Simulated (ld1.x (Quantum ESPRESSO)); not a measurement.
# Pseudopotential generation for ytterbium: ultrasoft, PBEsol, part 2 of 2

Do these settings give a usable potential? It is generated, then checked for transferability, scattering, ghosts and hardness.

ld1.x (Quantum ESPRESSO) 7.5; PBEsol, scalar-relativistic. Step numbers count through all parts.

### 3 Testing the new file in other configurations

Yb.test.in

```
 &input
   title='Yb', zed=70., rel=1, dft='PBESOL', iswitch=2,
   config='[Xe] 4f14 5d0 6s0 6p0'
 /
 &test
   file_pseudo='Yb.UPF', nconf=8,
   configts(1)='4f14 5s2 5p6 5d0 6s0 6p0',
   configts(2)='4f14 5s2 5p6 5d0 6s2 6p0',
   configts(3)='4f14 5s2 5p6 5d0 6s1 6p0',
   configts(4)='4f13 5s2 5p6 5d0 6s0 6p0',
   configts(5)='4f14 5s2 5p6 5d0 6s1 6p1',
   configts(6)='4f13 5s2 5p6 5d1 6s1 6p0',
   configts(7)='4f14 5s2 5p6 5d0 6s1.5 6p0',
   configts(8)='4f14 5s2 5p6 5d0.5 6s1.5 6p0'
 /
```

Launch:

```sh
ld1.x < Yb.test.in > Yb.test.out
```

Yb.test.out, the pseudopotential blocks, each with the warnings that came before it:

```text
     ---------------------- Testing the pseudopotential ----------------------

     Yb
     scalar relativistic calculation

     atomic number is 70.00   valence charge is 24.00
     dft =PBESOL   lsd =0 sic =0 latt =0  beta=0.20 tr2=1.0E-14
     mesh =1269 r(mesh) =  99.63413 xmin = -7.00 dx = 0.01250

     n l     nl             e AE (Ry)        e PS (Ry)    De AE-PS (Ry)
     4 3     4F   1(14.00)       -1.29810       -1.29810        0.00000
     1 0     5S   1( 2.00)       -5.12795       -5.12795       -0.00000
     2 1     5P   1( 6.00)       -3.10080       -3.10080       -0.00000
     3 2     5D   1( 0.00)       -0.97780       -0.97780        0.00000
     2 0     6S   1( 0.00)       -1.10689       -1.10689       -0.00000
     3 1     6P   1( 0.00)       -0.75592       -0.75592       -0.00000

     eps = 4.4E-15  iter =  7

     Etot =  -28109.503842 Ry,  -14054.751921 Ha, -382449.283115 eV
     Etotps =  -601.439524 Ry,    -300.719762 Ha,   -8183.001600 eV

     Ekin =     178.975086 Ry,      89.487543 Ha,    2435.080093 eV
     Encl =   -1082.469830 Ry,    -541.234915 Ha,  -14727.752328 eV
     Ehrt =     458.243595 Ry,     229.121797 Ha,    6234.721727 eV
     Ecxc =    -171.477772 Ry,     -85.738886 Ha,   -2333.073938 eV
     (Ecc =    -103.175338 Ry,     -51.587669 Ha,   -1403.771993 eV)
     Epseu=      15.289397 Ry,       7.644699 Ha,     208.022846 eV

     ---------------------- End of pseudopotential test ----------------------

     ---------------------- Testing the pseudopotential ----------------------

     Yb
     [...]
     n l     nl             e AE (Ry)        e PS (Ry)    De AE-PS (Ry)
     4 3     4F   1(14.00)       -0.22488       -0.21624       -0.00864  !
     1 0     5S   1( 2.00)       -4.04038       -4.04339        0.00302
     2 1     5P   1( 6.00)       -2.01824       -2.02195        0.00371
     3 2     5D   1( 0.00)       -0.04986       -0.05079        0.00093
     2 0     6S   1( 2.00)       -0.28930       -0.28947        0.00017
     3 1     6P   1( 0.00)       -0.07968       -0.07908       -0.00060

     eps = 7.1E-16  iter = 15

     Etot =  -28110.876065 Ry,  -14055.438033 Ha, -382467.953163 eV
     Etotps =  -602.812735 Ry,    -301.406367 Ha,   -8201.685077 eV
     dEtot_ae =      -1.372223 Ry
     dEtot_ps =      -1.373210 Ry,   Delta E=       0.000987 Ry

     [...]
     ---------------------- End of pseudopotential test ----------------------

     ---------------------- Testing the pseudopotential ----------------------

     Yb
     [...]
     n l     nl             e AE (Ry)        e PS (Ry)    De AE-PS (Ry)
     4 3     4F   1(14.00)       -0.72019       -0.71404       -0.00615  !
     1 0     5S   1( 2.00)       -4.54179       -4.54359        0.00180
     2 1     5P   1( 6.00)       -2.51872       -2.52118        0.00246
     3 2     5D   1( 0.00)       -0.47562       -0.47690        0.00127
     2 0     6S   1( 1.00)       -0.68059       -0.68085        0.00026
     3 1     6P   1( 0.00)       -0.40311       -0.40313        0.00002

     eps = 1.6E-15  iter = 11

     Etot =  -28110.395071 Ry,  -14055.197535 Ha, -382461.408895 eV
     Etotps =  -602.331267 Ry,    -301.165634 Ha,   -8195.134383 eV
     dEtot_ae =      -0.891228 Ry
     dEtot_ps =      -0.891743 Ry,   Delta E=       0.000515 Ry

     [...]
     ---------------------- End of pseudopotential test ----------------------

     Warning: n=4, l=3 expected 0 nodes, found 1
     ---------------------- Testing the pseudopotential ----------------------

     Yb
     [...]
     n l     nl             e AE (Ry)        e PS (Ry)    De AE-PS (Ry)
     4 3     4F   1(13.00)       -2.64933       -2.64072       -0.00861  !
     1 0     5S   1( 2.00)       -6.30877       -6.32549        0.01672  !
     2 1     5P   1( 6.00)       -4.20068       -4.20253        0.00185
     3 2     5D   1( 0.00)       -1.83833       -1.83710       -0.00123
     2 0     6S   1( 0.00)       -1.76671       -1.78942        0.02271  !
     3 1     6P   1( 0.00)       -1.31074       -1.29674       -0.01400  !

     eps = 7.2E-16  iter = 12

     Etot =  -28107.546796 Ry,  -14053.773398 Ha, -382422.656151 eV
     Etotps =  -599.489694 Ry,    -299.744847 Ha,   -8156.472805 eV
     dEtot_ae =       1.957046 Ry
     dEtot_ps =       1.949830 Ry,   Delta E=       0.007215 Ry

     [...]
     ---------------------- End of pseudopotential test ----------------------

     ---------------------- Testing the pseudopotential ----------------------

     Yb
     [...]
     n l     nl             e AE (Ry)        e PS (Ry)    De AE-PS (Ry)
     4 3     4F   1(14.00)       -0.34163       -0.33740       -0.00423
     1 0     5S   1( 2.00)       -4.16181       -4.16240        0.00059
     2 1     5P   1( 6.00)       -2.13865       -2.13918        0.00052
     3 2     5D   1( 0.00)       -0.12909       -0.12896       -0.00012
     2 0     6S   1( 1.00)       -0.35452       -0.35433       -0.00018
     3 1     6P   1( 1.00)       -0.13167       -0.13076       -0.00091

     eps = 8.3E-16  iter = 15

     Etot =  -28110.659875 Ry,  -14055.329938 Ha, -382465.011745 eV
     Etotps =  -602.595718 Ry,    -301.297859 Ha,   -8198.732415 eV
     dEtot_ae =      -1.156033 Ry
     dEtot_ps =      -1.156194 Ry,   Delta E=       0.000161 Ry

     [...]
     ---------------------- End of pseudopotential test ----------------------

     ---------------------- Testing the pseudopotential ----------------------

     Yb
     [...]
     n l     nl             e AE (Ry)        e PS (Ry)    De AE-PS (Ry)
     4 3     4F   1(13.00)       -1.19995       -1.16810       -0.03185  !
     1 0     5S   1( 2.00)       -4.85544       -4.86514        0.00970  !
     2 1     5P   1( 6.00)       -2.77314       -2.77032       -0.00282
     3 2     5D   1( 1.00)       -0.58709       -0.58354       -0.00354
     2 0     6S   1( 1.00)       -0.74149       -0.75079        0.00931  !
     3 1     6P   1( 0.00)       -0.43714       -0.42944       -0.00770  !

     eps = 5.2E-15  iter = 16

     Etot =  -28109.969174 Ry,  -14054.984587 Ha, -382455.614282 eV
     Etotps =  -601.925258 Ry,    -300.962629 Ha,   -8189.610345 eV
     dEtot_ae =      -0.465332 Ry
     dEtot_ps =      -0.485734 Ry,   Delta E=       0.020402 Ry

     [...]
     ---------------------- End of pseudopotential test ----------------------

     ---------------------- Testing the pseudopotential ----------------------

     Yb
     [...]
     n l     nl             e AE (Ry)        e PS (Ry)    De AE-PS (Ry)
     4 3     4F   1(14.00)       -0.46090       -0.45319       -0.00770  !
     1 0     5S   1( 2.00)       -4.27915       -4.28166        0.00251
     2 1     5P   1( 6.00)       -2.25680       -2.26004        0.00324
     3 2     5D   1( 0.00)       -0.25102       -0.25236        0.00134
     2 0     6S   1( 1.50)       -0.47935       -0.47963        0.00027
     3 1     6P   1( 0.00)       -0.23492       -0.23472       -0.00021

     eps = 3.3E-15  iter = 13

     Etot =  -28110.684551 Ry,  -14055.342275 Ha, -382465.347471 eV
     Etotps =  -602.621025 Ry,    -301.310512 Ha,   -8199.076729 eV
     dEtot_ae =      -1.180708 Ry
     dEtot_ps =      -1.181500 Ry,   Delta E=       0.000792 Ry

     [...]
     ---------------------- End of pseudopotential test ----------------------

     ---------------------- Testing the pseudopotential ----------------------

     Yb
     [...]
     n l     nl             e AE (Ry)        e PS (Ry)    De AE-PS (Ry)
     4 3     4F   1(14.00)       -0.21163       -0.20399       -0.00764  !
     1 0     5S   1( 2.00)       -4.02445       -4.02632        0.00187
     2 1     5P   1( 6.00)       -2.00431       -2.00591        0.00160
     3 2     5D   1( 0.50)       -0.04864       -0.04842       -0.00022
     2 0     6S   1( 1.50)       -0.28906       -0.28886       -0.00020
     3 1     6P   1( 0.00)       -0.08438       -0.08321       -0.00117

     eps = 3.5E-15  iter = 13

     Etot =  -28110.756147 Ry,  -14055.378074 Ha, -382466.321594 eV
     Etotps =  -602.692899 Ry,    -301.346449 Ha,   -8200.054626 eV
     dEtot_ae =      -1.252305 Ry
     dEtot_ps =      -1.253374 Ry,   Delta E=       0.001069 Ry

     [...]
     ---------------------- End of pseudopotential test ----------------------
```

Excitation and ionisation energies from 4f14 5s2 5p6 5d0 6s0 6p0, with the error of the potential. A star marks tests that logged a warning.

```csv
valence configuration,charge,ΔE all-electron (eV),error AE − PS (meV)
4f14 5s2 5p6 5d0 6s2 6p0,0,-18.670,+13
4f14 5s2 5p6 5d0 6s1 6p0,+1,-12.126,+7.0
4f13 5s2 5p6 5d0 6s0 6p0 *,+3,26.627,+98
4f14 5s2 5p6 5d0 6s1 6p1,0,-15.729,+2.2
4f13 5s2 5p6 5d1 6s1 6p0,+1,-6.331,+278
4f14 5s2 5p6 5d0 6s1.5 6p0,+0.5,-16.064,+11
4f14 5s2 5p6 5d0.5 6s1.5 6p0,0,-17.038,+15
```

### 4 Does it scatter like the atom?

Taken from the files of the generation run. The phase is arctan(r·u′/u) with u = r·R, unwrapped, with energies in Ry. A pole is an energy at which the radial function vanishes at the test radius. The pseudo phase is shifted by a multiple of π to meet the all-electron one at the reference energy. Levels narrower than the energy grid can be missing from the poles. Left out: p, where the overlap operator is not positive , so their phases aren't trusted. The last column is the largest difference on the grid between −1 and +1 Ry.

| channel | radius (bohr) | reference (Ry) | poles AE | poles PS | window around the reference with phases within 0.05 rad (Ry) | largest difference near zero (rad) |
| --- | --- | --- | --- | --- | --- | --- |
| s | 2.39 | -1.11 | -4.98, 3.82 | -4.98, 3.86 | the whole range | 0.001 |
| d | 2.39 | -0.98 | 0.48 | 0.48 | below 3.1 | 0.001 |
| f | 2.39 | -1.30 | -1.24, 4.38 | -1.24, 4.39 | the whole range | 0.000 |

Phases (rad) along the scan:

| E (Ry) | s AE | s PS | d AE | d PS |
| --- | --- | --- | --- | --- |
| -7.00 | 1.360 | 1.360 | 1.395 | 1.395 |
| -6.48 | 1.336 | 1.336 | 1.387 | 1.386 |
| -5.96 | 1.287 | 1.287 | 1.376 | 1.376 |
| -5.44 | 1.030 | 1.030 | 1.364 | 1.363 |
| -4.92 | -1.608 | -1.608 | 1.349 | 1.349 |
| -4.40 | -1.736 | -1.736 | 1.330 | 1.329 |
| -3.88 | -1.786 | -1.786 | 1.305 | 1.305 |
| -3.36 | -1.827 | -1.827 | 1.270 | 1.270 |
| -2.84 | -1.874 | -1.874 | 1.218 | 1.217 |
| -2.32 | -1.937 | -1.937 | 1.126 | 1.126 |
| -1.80 | -2.032 | -2.032 | 0.923 | 0.923 |
| -1.28 | -2.200 | -2.200 | 0.242 | 0.242 |
| -0.76 | -2.558 | -2.558 | -0.977 | -0.977 |
| -0.24 | -3.301 | -3.300 | -1.383 | -1.383 |
| 0.28 | -3.994 | -3.993 | -1.534 | -1.534 |
| 0.80 | -4.313 | -4.312 | -1.620 | -1.620 |
| 1.32 | -4.467 | -4.466 | -1.686 | -1.687 |
| 1.84 | -4.556 | -4.555 | -1.749 | -1.753 |
| 2.36 | -4.614 | -4.613 | -1.825 | -1.835 |
| 2.88 | -4.656 | -4.655 | -1.937 | -1.966 |
| 3.40 | -4.690 | -4.688 | -2.146 | -2.253 |
| 3.92 | -4.718 | -4.715 | -2.659 | -3.099 |
| 4.44 | -4.743 | -4.740 | -3.626 | -4.055 |
| 4.96 | -4.767 | -4.763 | -4.175 | -4.387 |

### 5 Plane-wave convergence, by spherical Bessel functions

A separate test, outside the generator: the pseudo-atom's Hamiltonian at the reference potential is diagonalised in spherical Bessel functions j_l(qr) that vanish at 20 bohr, with q² up to the cutoff.

No cutoffs are read. The overlap operator is not positive in p (lowest eigenvalue -0.073), so the test is not defined there. The ghost test is not conclusive.

### 6 Summary of results

This closing draws on all 2 parts.

```
                                                quantity                                   value
                                                 cutoffs                          not determined
                                            bound ghosts                          not determined
                            largest test error (AE − PS)  +278 meV, for 4f13 5s2 5p6 5d1 6s1 6p0
largest phase difference near zero energy, channels read                               0.001 rad
         lowest eigenvalue of the overlap (Bessel basis)                              -0.073 (p)
               density cutoff estimated by the generator                                  723 Ry
```

The overlap operator is not positive definite in p, so a plane-wave run would break down once the basis is large enough. The worst unpolarised test, 4f13 5s2 5p6 5d1 6s1 6p0, is off by 278 meV on 6.3 eV; by total energies transferability rates as poor. No cutoffs are read. Ghosts could not be judged. Near zero energy the phases of the channels with partial waves that could be evaluated agree within 0.001 rad. All of this concerns the isolated atom, not yet a solid.

The run behind this took 4.1 s of wall time on one thread of Intel Xeon 6975P-C. The machine was shared with other jobs.
